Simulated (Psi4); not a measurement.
# MoH2O4 (molybdic acid): BHLYP/def2-SVP (core potential)

Aim: the vertical ionisation energy of MoH2O4 (molybdic acid) at BHLYP/def2-SVP (core potential), from 2 runs. 

The results are computed with Psi4 1.11.

### 1 Starting point

The species is MoH2O4 (7 atoms), meant as a singlet with charge 0. SMILES: `[O]=[Mo](=[O])([OH])[OH]`. The coordinates come from a PBE0-D4/def2-TZVP relaxation. This is one conformer, not always the lowest.

Bond lengths: O1–Mo2 1.675 Å, Mo2–O3 1.675 Å, Mo2–O4 1.869 Å, Mo2–O5 1.869 Å, O4–H6 0.961 Å, O5–H7 0.961 Å. Angles: O1–Mo2–O3 109.2°, O1–Mo2–O4 108.8°, O1–Mo2–O5 110.0°, O3–Mo2–O4 110.0°, O3–Mo2–O5 108.8°, O4–Mo2–O5 110.1°, Mo2–O4–H6 123.2°, Mo2–O5–H7 123.3°.

### 2 Energy and gradient at BHLYP/def2-SVP (core potential)

File h2moo4_ase.py:

```python
import numpy as np
from ase.calculators.psi4 import Psi4
from ase import Atoms

atoms = Atoms(['O', 'Mo', 'O', 'O', 'O', 'H', 'H'], positions=[
    [0.052590, -1.899690, -0.237080],
    [0.095070, -0.287340, 0.216430],
    [0.633380, -0.173900, 1.799000],
    [-1.628350, 0.423020, 0.074620],
    [1.271080, 0.657000, -0.888140],
    [-2.030050, 0.970480, 0.754330],
    [1.606280, 0.310450, -1.719170],
])
calc = Psi4(atoms=atoms, method='bhhlyp', basis='def2-SVP', memory='2200MB', num_threads=1, charge=0, multiplicity=1, label='calc')
calc.psi4.set_options({'puream': True, 'e_convergence': 1e-09, 'd_convergence': 1e-08, 'scf_type': 'pk', 'dft_radial_points': 99, 'dft_spherical_points': 590})
atoms.calc = calc

forces = atoms.get_forces()
print(f'energy: {atoms.get_potential_energy():.6f} eV')
print('forces / eV A^-1')
print(np.round(forces, 5))
```

On the command line:

```
python h2moo4_ase.py
```

calc.dat, cut to the lines that bear on the results:

```text
[...]
    !!!  WARNING: ECP capability is in beta. Please check occupations closely.  !!!
[...]
  Running in c1 symmetry.
[...]
  Nuclear repulsion =  226.529775144928550
[...]
  Multiplicity = 1
[...]
  Nalpha       = 24
  Nbeta        = 24
[...]
    Number of basis functions: 97
[...]
   @RKS iter   1:  -368.92573594915513   -4.41172e-01   1.56248e-02 ADIIS/DIIS
[...]
   @RKS iter  15:  -369.90770216430883   -8.58336e-12   7.73483e-09 DIIS
[...]
    Orbital Energies [Eh]
    ---------------------
    Doubly Occupied:
       1A    -19.729197     2A    -19.729187     3A    -19.724169
       4A    -19.724167     5A     -2.922193     6A     -1.875621
       7A     -1.865042     8A     -1.853607     9A     -1.136963
      10A     -1.130069    11A     -1.053199    12A     -1.041854
      13A     -0.629215    14A     -0.624986    15A     -0.527540
      16A     -0.525818    17A     -0.513340    18A     -0.494346
      19A     -0.470281    20A     -0.434331    21A     -0.432077
      22A     -0.419214    23A     -0.410792    24A     -0.395771
[...]
  @RKS Final Energy:  -369.90770216430883
   => Energetics <=
    Nuclear Repulsion Energy =            226.5297751449285499
    One-Electron Energy =                -981.5766459954945731
    Two-Electron Energy =                 407.4017677495747876
    DFT Exchange-Correlation Energy =     -22.2625990633175874
    Empirical Dispersion Energy =           0.0000000000000000
    VV10 Nonlocal Energy =                  0.0000000000000000
    Total Energy =                       -369.9077021643088301
[...]
 Multipole Moments:
 ------------------------------------------------------------------------------------
     Multipole            Electronic (a.u.)      Nuclear  (a.u.)        Total (a.u.)
 ------------------------------------------------------------------------------------
 L = 1.  Multiply by 2.5417464519 to convert [e a0] to [Debye]
 Dipole X            :          0.8782303           -1.1409003           -0.2626700
 Dipole Y            :         -2.6536983            3.4477678            0.7940695
 Dipole Z            :          1.9986324           -2.5967996           -0.5981672
 Magnitude           :                                                    1.0282733
[...]
  -Total Gradient:
     Atom            X                  Y                   Z
    ------   -----------------  -----------------  -----------------
       1       -0.000755637034    -0.018360368751    -0.004549579320
       2       -0.004374521378     0.013235556708    -0.009979328003
       3        0.006549757892     0.000847633345     0.017749741523
       4       -0.005123582291    -0.000761631185    -0.004590550767
       5        0.003390242155     0.005992667226     0.000642856964
       6        0.000128911536     0.001766621591     0.003353998475
       7        0.000184640143    -0.002719690487    -0.002627598605
[...]
```

The script printed:

```text
energy: -10065.701277 eV
forces / eV A^-1
[[ 0.03886  0.94413  0.23395]
 [ 0.22495 -0.6806   0.51316]
 [-0.3368  -0.04359 -0.91273]
 [ 0.26347  0.03916  0.23606]
 [-0.17433 -0.30816 -0.03306]
 [-0.00663 -0.09084 -0.17247]
 [-0.00949  0.13985  0.13512]]
```

It took 15 s on 1 thread of Intel Xeon 6975P-C (Granite Rapids), shared host; peak memory 1.2 GiB.

### 3 The doublet cation: a single-point energy at UBHLYP/def2-SVP (core potential)

File run.py:

```python
import psi4

psi4.set_memory('2200 MB')
psi4.set_num_threads(1)
psi4.core.set_output_file('run.log', False)

geom = psi4.geometry("""
1 2
O
Mo 1 1.675455
O 2 1.675462 1 109.20653
O 2 1.869465 1 108.76955 3 -120.06705
O 2 1.869452 1 110.00701 3 119.30591
H 4 0.960771 2 123.2499 1 134.28095
H 5 0.960764 2 123.25297 1 14.71854
symmetry c1
no_reorient
no_com
""")

options = {'basis': 'def2-SVP', 'reference': 'uks', 'puream': True, 'e_convergence': 1e-09, 'd_convergence': 1e-08, 'scf_type': 'pk', 'dft_radial_points': 99, 'dft_spherical_points': 590, 'maxiter': 100}
psi4.set_options(options)

result, w = psi4.energy("BHHLYP", molecule=geom, return_wfn=True)
psi4.oeprop(w, "DIPOLE", "MULLIKEN_CHARGES", "LOWDIN_CHARGES")
print('E =', round(result, 9))
```

On the command line:

```
python run.py
```

run.log, cut to the lines that bear on the results:

```text
[...]
    !!!  WARNING: ECP capability is in beta. Please check occupations closely.  !!!
[...]
  Running in c1 symmetry.
[...]
  Nuclear repulsion =  226.529775718875555
[...]
  Multiplicity = 2
[...]
  Nalpha       = 24
  Nbeta        = 23
[...]
    Number of basis functions: 97
[...]
   @UKS iter   1:  -368.62885696327282   -2.75364e-01   1.40047e-02 DIIS/ADIIS
[...]
   @UKS iter  27:  -369.49387088630243   -9.15179e-12   9.94096e-09 DIIS
[...]
   @S^2 Observed:                8.863274404E-01
[...]
  @UKS Final Energy:  -369.49387088630243
   => Energetics <=
    Nuclear Repulsion Energy =            226.5297757188755554
    One-Electron Energy =                -968.9895068897310466
    Two-Electron Energy =                 395.0230179744186785
    DFT Exchange-Correlation Energy =     -22.0571576898655479
    Empirical Dispersion Energy =           0.0000000000000000
    VV10 Nonlocal Energy =                  0.0000000000000000
    Total Energy =                       -369.4938708863024317
[...]
 Multipole Moments:
 ------------------------------------------------------------------------------------
     Multipole            Electronic (a.u.)      Nuclear  (a.u.)        Total (a.u.)
 ------------------------------------------------------------------------------------
 L = 1.  Multiply by 2.5417464519 to convert [e a0] to [Debye]
 Dipole X            :          0.0004724           -0.0004625            0.0000099
 Dipole Y            :         -3.3665695            3.6392727            0.2727033
 Dipole Z            :         -2.3922979            2.5860806            0.1937827
 Magnitude           :                                                    0.3345427
[...]
  Mulliken Charges: (a.u.)
   Center  Symbol    Alpha    Beta     Spin     Total
       1     O     4.45012  3.69897  0.75115 -0.14909
       2    MO     5.98940  6.45909 -0.46969  1.55151
       3     O     4.45014  3.69895  0.75118 -0.14909
       4     O     4.20110  4.21683 -0.01573 -0.41793
       5     O     4.20110  4.21683 -0.01573 -0.41792
       6     H     0.35408  0.35466 -0.00059  0.29126
       7     H     0.35408  0.35466 -0.00059  0.29126
   Total alpha = 24.00000, Total beta = 23.00000, Total charge =  1.00000
  Lowdin Charges: (a.u.)
[...]
```

On the terminal:

```text
E = -369.493870886
```

Wall time 26 s (1 thread of Intel Xeon 6975P-C (Granite Rapids), shared host); peak memory 1.2 GiB.

### 4 What came out

Level: BHLYP/def2-SVP (core potential).

```
                                          quantity          value
                      singlet MoH2O4: total energy  -369.90770 Eh
                     singlet MoH2O4: dipole moment         2.61 D
                       singlet MoH2O4: HOMO energy      -10.77 eV
                       singlet MoH2O4: LUMO energy       -1.31 eV
                     singlet MoH2O4: HOMO–LUMO gap        9.46 eV
          singlet MoH2O4: largest force on an atom     0.974 eV/Å
                      doublet cation: total energy  -369.49387 Eh
doublet cation: HOMO energy (highest over α and β)      -17.48 eV
 doublet cation: LUMO energy (lowest over α and β)      -11.80 eV
                              doublet cation: ⟨S²⟩          0.886
vertical ionisation energy (to the doublet cation)      11.261 eV
```

What this shows: The vertical ionisation energy comes to 11.26 eV (1087 kJ/mol). The largest force (singlet MoH2O4) is 0.97 eV/Å: the shape isn't a stationary point for this species at this level. −ε(HOMO) before ionisation, 10.77 eV, is 0.49 eV below this ionisation energy. ⟨S²⟩ (doublet cation) is 0.89 where a pure doublet has 0.75: the reference is spin-contaminated. Mulliken charges (doublet cation) run from -0.42 on O4 to +1.55 on Mo2; they depend strongly on the basis.
